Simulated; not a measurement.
# TaTeSe: the cost of one run

Program: an electronic-structure code. Level of theory: DFT PBE+D3(BJ), scalar-relativistic, plane waves, PAW. These are calculated values, not measurements.

20 further runs of the same task are left out: 20 set aside as unsound or not needed.

## 1. Starting point

The structure is trigonal, space group P3m1 (No. 156). The conventional cell has a = 3.407 Å, b = 3.407 Å, c = 32.000 Å, α = 90.00°, β = 90.00°, γ = 120.00°. Ta (site symmetry 3m) is surrounded by 3 Se at 2.48 Å and 3 Te at 2.67 Å. Around Se (site symmetry 3m) lie 3 Ta at 2.48 Å. Te (site symmetry 3m) is surrounded by 3 Ta at 2.67 Å.

As a file:

```xyz
3
Lattice="3.4070 0.0000 0.0000 -1.7035 2.9505 0.0000 0.0000 0.0000 32.0000" Properties=species:S:1:pos:R:3 pbc="T T T"
Ta    0.0000    0.0000   16.0933
Se    0.0000    1.9670   17.6084
Te    1.7035    0.9835   14.2904
```

This is the geometry of the first run shown, built on a cell relaxed beforehand with the same method.

## 2. What is varied

Atoms count from 1 in the order of the input.

The lattice constant and the thickness of a sheet are varied, nothing relaxed.

First coordinate, lattice constant a of the sheet (both vectors scaled alike): 7 values from 3.407 to 3.691 Å. Second coordinate, thickness: height of Se2 above Te3, all heights scaled alike: 7 values from 3.318 to 3.682 Å.

Nothing else is relaxed. Points are written as (first, second).

## 3. Point (3.407 Å, 3.318 Å)

The sheet is isolated along c: the input cuts the Coulomb interaction between periodic copies.

Input file input.yaml:

```yaml
crystal:
  lattice:
    - [3.407, 0.0, 0.0]
    - [-1.7035, 2.9505485507, 0.0]
    - [0.0, 0.0, 32.0]
  atoms:
    - { symbol: Ta, position: [0.0, 0.0, 0.5029158467] }
    - { symbol: Se, position: [0.3333333333, 0.6666666667, 0.550262334] }
    - { symbol: Te, position: [0.6666666667, 0.3333333333, 0.446574834] }
  periodic: [true, true, false]
basis:
  ecutwfc: 420
kpoints:
  mp_grid: { grid: [15, 15, 1] }
hamiltonian:
  xc: pbe
  dispersion: d3bj
scf:
  occupations: { method: gaussian, width: 0.1 }
output:
  forces: true
  stress: true
  eigenvalues: true
```

Run with:

```console
$ dft run input.yaml --threads 1 --pin off --max-ram 3072MiB --backend cpu --events-out ev --progress --plain --runs-dir out
```

Q: Estimate wall time and peak memory on 1 thread of Arm Neoverse V1, shared host.

About 23 s, with a peak of 0.56 GiB.
